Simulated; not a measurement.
# HgSb2: candidate structures, part 4 of 4

Which of 2 starting structures gives the lowest energy for HgSb2? Each is relaxed alike.

DFT r2SCAN, scalar-relativistic, plane waves, PAW. The steps go on from the part before.

## 9. The relaxation (candidate B)

input.yaml

```yaml
crystal:
  lattice:
    - [0.0, 3.5517033113, 3.5517033113]
    - [3.5517033113, 0.0, 3.5517033113]
    - [3.5517033113, 3.5517033113, 0.0]
  atoms:
    - { symbol: Hg, position: [0.0, 0.0, 0.0] }
    - { symbol: Sb, position: [0.25, 0.25, 0.25] }
    - { symbol: Sb, position: [0.75, 0.75, 0.75] }
basis:
  ecutwfc: 500
kpoints:
  mp_grid: { grid: [12, 12, 12] }
hamiltonian:
  xc: r2scan
scf:
  occupations: { method: gaussian, width: 0.1 }
output:
  forces: true
  stress: true
  eigenvalues: true
relax:
  adjacent_minimum: "off"
  f_tol: 0.01
  max_steps: 80
  cell: { stress_tol: 0.05 }
```

Started as:

```console
> dft run input.yaml --threads 1 --pin off --max-ram 2560MiB --backend cpu --events-out ev --progress --plain --runs-dir out
```

What it wrote:

```text
Warning: RAYON_NUM_THREADS=1 ignored (pool sized by the plan → 1); use --threads N
Engine: dft, aarch64-unknown-linux-gnu
Pseudopotentials: kind: paw
Pseudopotential: Hg, paw, valence charge 20, recommended cutoff 500 eV (meta_gga), Hg.paw
Pseudopotential: Sb, paw, valence charge 15, recommended cutoff 500 eV (meta_gga), Sb.paw
Functional definition: r2SCAN
  parameter k0 = 0.174
  parameter k1 = 0.065
  parameter a1 = 4.9479
  exchange = r2scan_x(k0 = k0, k1 = k1, a1 = a1)
  correlation = r2scan_c
Crystal: 3 atoms, lattice volume = 89.607 Å³
Basis set: ecut = 500 eV, 2229 PW (Γ), exchange–correlation on 160×160×160 points (64 copies of the dense FFT grid, shifted against one another)
Bands: 30, of which v1, the nominal top of the filled ones, is band 25 counted from 1 (24 counted from 0)
Symmetry: 48 space group operations
Space group: Fm-3m (ITA 225), of the structure as read, at distance tolerance 4.5e-5 Å
k-points: 72 of 1728
Non-local potential: Hg, projectors of the file, l = 0: 3, l = 1: 2, l = 2: 2, l = 3: 1
Non-local potential: Sb, projectors of the file, l = 0: 2, l = 1: 2, l = 2: 2, l = 3: 2
PAW form: soft (Blöchl's): semilocal exchange-correlation on the pseudo side does not see the compensation charge
PAW frozen core: Hg, regenerated for the run's functional (the file was generated under x = pbe(κ = 0.804, μ = 0.2195149727645171), c = pbe(β = 0.06672455060314922))
PAW frozen core: Sb, regenerated for the run's functional (the file was generated under x = pbe(κ = 0.804, μ = 0.2195149727645171), c = pbe(β = 0.06672455060314922))
PAW one-centre angular grid: Hg, 590 points (default); XC on 160 Gauss nodes
PAW one-centre angular grid: Sb, 590 points (default); XC on 160 Gauss nodes
Initial density: superposition of atomic densities (neutral atoms: chi_scale 0, normalization atom), corrected by the library's trained network
Initial wavefunctions: pseudopotential atomic-orbital guess
Functional: x = r2scan, c = r2scan; τ floored in thin density (d = 2e-4 eV/Å³)
SCF iter   1: F=—  HF=-26824.846563 eV  |F-HF|=—  |Δ(HF+E_count)|=         —  Δρ=6.05e-3  dr2=2.14e-2  dr2_τ=9.73e-3  ethr=1.77e-3  ⟨swp⟩=6.6  Hψ=9012  notcnv=0
preconditioner: auto → LDOS  [metal: Δε(μ)=0.051 eV  Ē_g=9.468 eV  σ=0.100 eV  W_gap=0.27  n_scr=14 (ndim 8)  ℏωp=18.4 eV  f_vac=0.056  D(μ)=2.12/eV (n_scr^D=14)  β→1.0]
SCF iter   2: F=—  HF=-26824.851923 eV  |F-HF|=—  |Δ(HF+E_count)|=   5.36e-3  Δρ=2.57e-3  dr2=5.18e-3  dr2_τ=1.04e-3  ethr=4.28e-5  ⟨swp⟩=2.0  Hψ=4780  notcnv=0  defer=37
SCF iter   3: F=—  HF=-26824.850772 eV  |F-HF|=—  |Δ(HF+E_count)|=   1.15e-3  Δρ=7.43e-4  dr2=5.17e-4  dr2_τ=5.52e-5  ethr=1.04e-5  ⟨swp⟩=2.0  Hψ=3856  notcnv=0  defer=37
SCF iter   4: F=—  HF=-26824.850747 eV  |F-HF|=—  |Δ(HF+E_count)|=   2.48e-5  Δρ=1.55e-4  dr2=3.28e-5  dr2_τ=2.43e-6  ethr=1.03e-6  ⟨swp⟩=2.0  Hψ=3842  notcnv=0  defer=37
SCF iter   5: F=—  HF=-26824.850758 eV  |F-HF|=—  |Δ(HF+E_count)|=   1.04e-5  Δρ=2.73e-5  dr2=8.52e-7  dr2_τ=2.01e-8  ethr=6.56e-8  ⟨swp⟩=2.0  Hψ=2923  notcnv=0  defer=37
SCF iter   6: F=-26824.850758 eV  HF=-26824.850758 eV  |F-HF|=3.17e-8  |Δ(HF+E_count)|=   4.95e-7  Δρ=7.10e-6  dr2=3.99e-8  dr2_τ=2.41e-9  ethr=2.00e-10  ⟨swp⟩=8.4  Hψ=10845  notcnv=0
SCF 1 converged in 6 iterations: F = -26824.850758 eV  dr2 = 3.99e-8
relax step   1: F+E_penalty+E_count = -26824.85075803 eV  Δ(F+E_penalty+E_count) = +0.000e0 eV  max|allowed force component| = 4.009e-17 eV/Å  Δτ_max = 0.0000 Å  P = +0.201 GPa  Ω = 89.607 Å³  (6 SCF iters, dr2 threshold 1.00e-7 eV, accepted)
Crystal: 3 atoms, lattice volume = 90.104 Å³
Basis set: ecut = 500 eV, 2277 PW (Γ), exchange–correlation on 160×160×160 points (64 copies of the dense FFT grid, shifted against one another)
Initial density: handed on by an earlier stage of this run
Initial wavefunctions: those handed on with the density
iter 1 solved again at ethr=7.50e-8 eV; its pass at ethr=3.10e-3 eV (dr2=3.75e-5 eV) is discarded
SCF iter   1: F=—  HF=-26824.849120 eV  |F-HF|=—  |Δ(HF+E_count)|=         —  Δρ=2.47e-4  dr2=6.23e-5  dr2_τ=1.12e-3  ethr=7.50e-8  ⟨swp⟩=3.0  Hψ=11331  notcnv=0
preconditioner: auto → LDOS  [metal: Δε(μ)=0.048 eV  Ē_g=9.380 eV  σ=0.100 eV  W_gap=0.25  n_scr=14 (ndim 8)  ℏωp=18.3 eV  f_vac=0.068  D(μ)=2.11/eV (n_scr^D=14)  β→1.0]
SCF iter   2: F=—  HF=-26824.850840 eV  |F-HF|=—  |Δ(HF+E_count)|=   1.72e-3  Δρ=2.72e-4  dr2=4.86e-5  dr2_τ=4.51e-6  ethr=7.50e-8  ⟨swp⟩=2.6  Hψ=4073  notcnv=0
SCF iter   3: F=—  HF=-26824.850829 eV  |F-HF|=—  |Δ(HF+E_count)|=   1.10e-5  Δρ=9.04e-5  dr2=7.96e-6  dr2_τ=2.26e-7  ethr=7.50e-8  ⟨swp⟩=2.0  Hψ=3620  notcnv=0
SCF iter   4: F=—  HF=-26824.850829 eV  |F-HF|=—  |Δ(HF+E_count)|=   6.08e-8  Δρ=4.89e-5  dr2=1.53e-6  dr2_τ=5.03e-8  ethr=1.59e-8  ⟨swp⟩=2.0  Hψ=3971  notcnv=0
SCF iter   5: F=—  HF=-26824.850829 eV  |F-HF|=—  |Δ(HF+E_count)|=   1.81e-7  Δρ=1.69e-5  dr2=1.76e-7  dr2_τ=7.59e-9  ethr=3.05e-9  ⟨swp⟩=2.1  Hψ=3628  notcnv=0
SCF iter   6: F=-26824.850829 eV  HF=-26824.850829 eV  |F-HF|=2.11e-9  |Δ(HF+E_count)|=   1.55e-8  Δρ=3.40e-6  dr2=7.22e-9  dr2_τ=3.07e-10  ethr=2.03e-10  ⟨swp⟩=4.7  Hψ=7524  notcnv=0
SCF 2 converged in 6 iterations: F = -26824.850829 eV  dr2 = 7.22e-9
relax step   2: F+E_penalty+E_count = -26824.85082872 eV  Δ(F+E_penalty+E_count) = -7.068e-5 eV  max|allowed force component| = 1.411e-16 eV/Å  Δτ_max = 0.0000 Å  P = -0.101 GPa  Ω = 90.104 Å³  energy of the carried Pulay correction = -8.223e-5 eV  (6 SCF iters, dr2 threshold 1.01e-7 eV, accepted)
Crystal: 3 atoms, lattice volume = 89.937 Å³
iter 1 solved again at ethr=9.93e-9 eV; its pass at ethr=3.10e-3 eV (dr2=4.97e-6 eV) is discarded
SCF iter   1: F=—  HF=-26824.850719 eV  |F-HF|=—  |Δ(HF+E_count)|=         —  Δρ=7.99e-5  dr2=6.72e-6  dr2_τ=1.25e-4  ethr=9.93e-9  ⟨swp⟩=3.0  Hψ=11163  notcnv=0
preconditioner: auto → LDOS  [metal: Δε(μ)=0.053 eV  Ē_g=9.390 eV  σ=0.100 eV  W_gap=0.28  n_scr=14 (ndim 8)  ℏωp=18.4 eV  f_vac=0.068  D(μ)=2.12/eV (n_scr^D=14)  β→1.0]
SCF iter   2: F=—  HF=-26824.850911 eV  |F-HF|=—  |Δ(HF+E_count)|=   1.92e-4  Δρ=8.75e-5  dr2=5.01e-6  dr2_τ=4.56e-7  ethr=9.93e-9  ⟨swp⟩=2.1  Hψ=3999  notcnv=0
SCF iter   3: F=—  HF=-26824.850910 eV  |F-HF|=—  |Δ(HF+E_count)|=   1.09e-6  Δρ=2.50e-5  dr2=7.64e-7  dr2_τ=1.63e-8  ethr=9.93e-9  ⟨swp⟩=2.0  Hψ=3617  notcnv=0
SCF iter   4: F=—  HF=-26824.850910 eV  |F-HF|=—  |Δ(HF+E_count)|=   3.11e-8  Δρ=1.50e-5  dr2=1.52e-7  dr2_τ=3.59e-9  ethr=1.53e-9  ⟨swp⟩=2.0  Hψ=3971  notcnv=0
SCF iter   5: F=-26824.850910 eV  HF=-26824.850910 eV  |F-HF|=8.82e-9  |Δ(HF+E_count)|=   2.39e-8  Δρ=5.29e-6  dr2=1.77e-8  dr2_τ=6.73e-10  ethr=5.13e-11  ⟨swp⟩=3.6  Hψ=9785  notcnv=0
SCF 3 converged in 5 iterations: F = -26824.850910 eV  dr2 = 1.77e-8
relax step   3: F+E_penalty+E_count = -26824.85090959 eV  Δ(F+E_penalty+E_count) = -8.087e-5 eV  max|allowed force component| = 8.635e-17 eV/Å  Δτ_max = 0.0000 Å  P = -0.001 GPa  Ω = 89.937 Å³  energy of the carried Pulay correction = -5.466e-5 eV  (5 SCF iters, dr2 threshold 2.57e-8 eV, accepted)
Initial wavefunctions: pseudopotential atomic-orbital guess (no wavefunctions were taken with the density)
iter 1 solved again at ethr=6.36e-8 eV; its pass at ethr=3.10e-3 eV (dr2=3.18e-5 eV) is discarded
SCF iter   1: F=—  HF=-26824.850931 eV  |F-HF|=—  |Δ(HF+E_count)|=         —  Δρ=5.90e-5  dr2=7.52e-8  dr2_τ=3.74e-8  ethr=6.36e-8  ⟨swp⟩=4.1  Hψ=15360  notcnv=0
preconditioner: auto → LDOS  [metal: Δε(μ)=0.052 eV  Ē_g=9.390 eV  σ=0.100 eV  W_gap=0.28  n_scr=14 (ndim 8)  ℏωp=18.4 eV  f_vac=0.068  D(μ)=2.12/eV (n_scr^D=14)  β→1.0]
SCF iter   2: F=—  HF=-26824.850964 eV  |F-HF|=—  |Δ(HF+E_count)|=   3.24e-5  Δρ=3.50e-6  dr2=8.56e-9  dr2_τ=2.37e-9  ethr=1.50e-10  ⟨swp⟩=2.2  Hψ=4005  notcnv=0
SCF iter   3: F=—  HF=-26824.850964 eV  |F-HF|=—  |Δ(HF+E_count)|=   2.54e-8  Δρ=1.34e-6  dr2=9.35e-10  dr2_τ=3.00e-10  ethr=1.71e-11  ⟨swp⟩=2.0  Hψ=3973  notcnv=0
SCF iter   4: F=—  HF=-26824.850964 eV  |F-HF|=—  |Δ(HF+E_count)|=   3.65e-9  Δρ=2.24e-7  dr2=4.04e-11  dr2_τ=5.95e-12  ethr=1.87e-12  ⟨swp⟩=2.0  Hψ=3895  notcnv=0
SCF iter   5: F=-26824.850964 eV  HF=-26824.850964 eV  |F-HF|=1.46e-11  |Δ(HF+E_count)|=  1.46e-10  Δρ=5.08e-8  dr2=2.55e-12  dr2_τ=1.78e-13  ethr=1.00e-12  ⟨swp⟩=6.9  Hψ=10244  notcnv=0
SCF 4 converged in 5 iterations: F = -26824.850964 eV  dr2 = 2.55e-12
relax step   4: F+E_penalty+E_count = -26824.85096385 eV  Δ(F+E_penalty+E_count) = -5.427e-5 eV  max|allowed force component| = 9.869e-17 eV/Å  Δτ_max = 0.0000 Å  P = -0.000 GPa  Ω = 89.937 Å³  stress off target by 2.51e-4 GPa  SCF on the basis re-selected at this cell (its energy is not comparable with the rows above)  (5 SCF iters)
basis re-selected at this cell: Δ(F+E_penalty+E_count) = -5.427e-5 eV, ΔP = +0.001 GPa vs the last step (what re-selecting the basis moved, of the pressure what is left beyond the Pulay correction that the steps carried, after the strain that the cell walked since its last selection, with what the two solves' SCF thresholds leave and, on support functions, any second-order correction that the steps lacked; it is no measure of the basis error at this ecutwfc). This SCF's stress stands 2.51e-4 GPa from its target on what of the cell is left free (relax.cell.stress_tol is 5.00e-2 GPa) and its largest allowed force component is 9.87e-17 eV/Å (relax.f_tol is 1.00e-2 eV/Å): within both
SCF converged after 5 iterations
Free energy (F): -26824.850964 eV
Harris-Foulkes:  -26824.850964 eV  (|F-HF|=1.46e-11)
Internal energy: -26824.840382 eV  (E = F + TS)
E sigma→0 (E₀):  -26824.845673 eV
Entropy (-TS):   -0.010582 eV (-3.527 meV/atom)
Fermi energy:    10.421907 eV
--- Per-component energies (eV) ---
  E_band       = -852.697576
  E_kinetic    = 1013.613863
  E_local      = -6438.739547  (includes V_loc(G=0)·N_el)
  E_nonlocal   = 797.260574
  E_hartree    = 2851.632759
  E_xc         = -461.705187
  E_vxc        = -494.341755  (∫ρ·V_xc dr)
  E_paw        = -19171.962370  (= ΣΔE_a)
  E_vpaw       = -1468.042505  (= ΣTr[D̂ρ^β])
  E_aug_tail   = 0.000390  (compensation charges beyond the density's cutoff)
  E_vtau       = 34.285878  (kinetic-family band-sum trace: ∫τ·v_τ [+ j·A + Jᵃ·Aᵃ] dr)
  E_ewald      = -5415.804008
  E_core_change = 0.863146  (= ΣΔE_core)
  E_smearing   = -0.010582  (= −TS)
  E_closure    = 0.000000  (closes the sum)
  Σ components = -26824.850964   (vs F -26824.850964, Δ=0.00e0)
--- Forces (eV/Å), atoms counted from 1 ---
  atom   1  Hg     0.00000000    -0.00000000     0.00000000
  atom   2  Sb     0.00000000     0.00000000     0.00000000
  atom   3  Sb    -0.00000000    -0.00000000    -0.00000000
  max |Σ_I F_I| component: 3.70e-17 eV/Å
--- Stress (GPa, compression-positive) ---
       -0.000251      -0.000000      -0.000000
       -0.000000      -0.000251      -0.000000
        0.000000      -0.000000      -0.000251
  P = ⅓ Tr σ = -0.0003 GPa (-0.003 kbar)
--- Band table (eV; the first three rows and the last of 72) ---
  k-point 0: bands = ["-107.4775", "-55.3061", "-55.3061", "-55.3061", "-19.7530", "-19.7530", "-19.7366", "-19.7366", "-19.7366", "-19.7131", "-19.7131", "-19.7131", "-19.6843", "-19.6843", "-1.7820", "2.2553", "2.2553", "2.2553", "2.7145", "2.7145", "3.0715", "9.0945", "9.0945", "9.0945", "9.8322", "10.6760", "10.6760", "10.6760", "13.2888", "13.2888"]
  k-point 1: bands = ["-107.4775", "-55.3061", "-55.3061", "-55.3061", "-19.7518", "-19.7518", "-19.7363", "-19.7362", "-19.7362", "-19.7135", "-19.7135", "-19.7135", "-19.6855", "-19.6855", "-1.7225", "2.0651", "2.2654", "2.2654", "2.7128", "2.7128", "3.2261", "8.6319", "9.0192", "9.0192", "9.4481", "10.6303", "10.6303", "11.4932", "13.3929", "13.3929"]
  k-point 2: bands = ["-107.4775", "-55.3061", "-55.3061", "-55.3061", "-19.7484", "-19.7484", "-19.7353", "-19.7349", "-19.7349", "-19.7146", "-19.7146", "-19.7145", "-19.6889", "-19.6889", "-1.5468", "1.7101", "2.2927", "2.2927", "2.7093", "2.7093", "3.4409", "7.6915", "8.8358", "8.8358", "9.3524", "10.4829", "10.4829", "12.1738", "13.7307", "13.7307"]
  k-point 71: bands = ["-107.4775", "-55.3061", "-55.3061", "-55.3061", "-19.7376", "-19.7376", "-19.7326", "-19.7308", "-19.7242", "-19.7242", "-19.7186", "-19.7173", "-19.6999", "-19.6999", "0.3631", "0.3631", "2.5527", "2.5899", "2.6754", "2.9929", "2.9929", "3.6744", "6.0584", "9.2248", "9.2248", "11.6113", "13.0754", "13.5802", "14.2803", "17.3925"]
--- Relaxed structure (3 steps of the walk, 3 accepted, 1 SCFs on fresh bases) ---
  F+E_penalty+E_count = -26824.85096385 eV   max|allowed force component| = 9.869e-17 eV/Å   (the final SCF, on the basis selected at the relaxed cell)
  cell:  # Å, volume = 89.9369 Å³
    - [-7.6430580493433856e-34, 3.556061929619384, 3.556061929619384]
    - [3.556061929619384, -1.0445512667435958e-33, 3.556061929619384]
    - [3.556061929619384, 3.556061929619384, -7.388289447698606e-34]
  atoms:
    - { symbol: Hg, position: [-3.9068741228729056e-35, 2.551235873008572e-35, 2.871317126448762e-35] }
    - { symbol: Sb, position: [0.25, 0.25, 0.25] }
    - { symbol: Sb, position: [0.7500000000000001, 0.7500000000000001, 0.7500000000000001] }
```

It took 97 s on 1 thread of Arm Neoverse V1, shared host; peak memory 0.77 GiB.

The steps of the relaxation:

| step | E - E(step 1) (eV/cell) | largest force component (eV/Å) | pressure (GPa) | volume (Å³) |
| --- | --- | --- | --- | --- |
| 1 | 0.0000 | 0.0000 | 0.20 | 89.61 |
| 2 | -0.0001 | 0.0000 | -0.10 | 90.10 |
| 3 | -0.0002 | 0.0000 | 0.00 | 89.94 |
| 4 | -0.0002 | 0.0000 | 0.00 | 89.94 |

Step 1 is the start. Step 4 repeats the geometry before it on a plane-wave basis chosen anew for that cell, so its energy need not be comparable with the rows above.

Lengths and angles in the start's conventional setting:

|  | before | after | change |
| --- | --- | --- | --- |
| a (Å) | 7.103 | 7.112 | +0.1 % |
| b (Å) | 7.103 | 7.112 | +0.1 % |
| c (Å) | 7.103 | 7.112 | +0.1 % |
| volume (Å³/atom) | 29.87 | 29.98 | +0.4 % |
| shortest distance (Å) | 3.076 | 3.080 | +0.1 % |
| space group (0.01 Å) | Fm-3m | Fm-3m | same |

The run keeps the 48 symmetry operations of the start, so it could not have lowered the symmetry.

## 10. Variant: starting moments, spin_polarized true

input.yaml

```yaml
crystal:
  lattice:
    - [0.0, 3.5560619296, 3.5560619296]
    - [3.5560619296, 0.0, 3.5560619296]
    - [3.5560619296, 3.5560619296, 0.0]
  atoms:
    - { symbol: Hg, position: [0.0, 0.0, 0.0], spin: 0.2 }
    - { symbol: Sb, position: [0.25, 0.25, 0.25], spin: 0.2 }
    - { symbol: Sb, position: [0.75, 0.75, 0.75], spin: 0.2 }
basis:
  ecutwfc: 500
kpoints:
  mp_grid: { grid: [12, 12, 12] }
hamiltonian:
  xc: r2scan
scf:
  occupations: { method: gaussian, width: 0.1 }
output:
  forces: true
  eigenvalues: true
  stress: true
magnetization:
  spin_polarized: true
```

Started as:

```console
> dft run input.yaml --threads 1 --pin off --max-ram 2560MiB --backend cpu --events-out ev --progress --plain --runs-dir out
```

What it wrote (excerpt; [...] marks lines left out):

```text
Warning: RAYON_NUM_THREADS=1 ignored (pool sized by the plan → 1); use --threads N
[...]
Pseudopotentials: kind: paw
Pseudopotential: Hg, paw, valence charge 20, recommended cutoff 500 eV (meta_gga), Hg.paw
Pseudopotential: Sb, paw, valence charge 15, recommended cutoff 500 eV (meta_gga), Sb.paw
Functional definition: r2SCAN
[...]
Crystal: 3 atoms, lattice volume = 89.937 Å³
Basis set: ecut = 500 eV, 2277 PW (Γ), exchange–correlation on 160×160×160 points (64 copies of the dense FFT grid, shifted against one another)
[...]
WARN: the starting moments were not kept: the SCF closed with an absolute magnetisation of 1.3e-5 μB, where they sum to 0.6 μB in size (3 sites). That is at most 0.1 of that sum. Measured as dr2_m measures the in/out step, that magnetisation stands 1.8e-11 eV from none, at or under the [...]
Free energy (F): -26824.850964 eV
[...]
E sigma→0 (E₀):  -26824.845673 eV
Entropy (-TS):   -0.010582 eV (-3.527 meV/atom)
Fermi energy:    10.421895 eV
[...]
--- Forces (eV/Å), atoms counted from 1 ---
  atom   1  Hg    -0.00000000     0.00000000    -0.00000000
  atom   2  Sb    -0.00000000    -0.00000000    -0.00000000
  atom   3  Sb     0.00000000     0.00000000    -0.00000000
[...]
--- Stress (GPa, compression-positive) ---
       -0.000282       0.000000       0.000000
        0.000000      -0.000282       0.000000
        0.000000       0.000000      -0.000282
  P = ⅓ Tr σ = -0.0003 GPa (-0.003 kbar)
--- Band table (eV; the first three rows and the last of 144) ---
[...]
```

Wall time 88 s (1 thread of Arm Neoverse V1, shared host); peak memory 0.89 GiB.

```tsv
run	ending	energy change	pressure (GPa)	gap (eV)	force (eV/Å)	cycles	time
step 9	converged	0	0.0	0.00	0.00	-	97 s
variant	converged	0.0 meV/atom	0.0	0.00	0.00	15	88 s
```

With the changed spin polarisation the energy stays within 0.5 meV/atom: no moment survives, so both runs end on the same non-magnetic state.

## 11. Results

What follows sums up all 4 parts.

Formation energies count from the elements, computed with the same settings in runs not shown here.

```
candidate                                    start  space group at the end  atoms  volume (Å³/atom)  energy above the lowest (meV/atom)  gap on the mesh (eV)  formation energy (eV/atom)
        A  2H molybdenite type (P6_3/mmc, No. 194)                P6_3/mmc      6             35.88                                 0.0                  0.00                      +0.063
        B           fluorite type (Fm-3m, No. 225)                   Fm-3m      3             29.98                               345.3                  0.00                      +0.408
```

What this shows: The lowest is A, in P6_3/mmc; B follows 345 meV/atom higher. Other structures, not tried here, may lie lower. The lowest formation energy here, +0.06 eV/atom, is positive, so the elements lie lower than the structures tried; another structure of the compound can lie lower. The runs treat Hg, Sb without spin-orbit coupling.
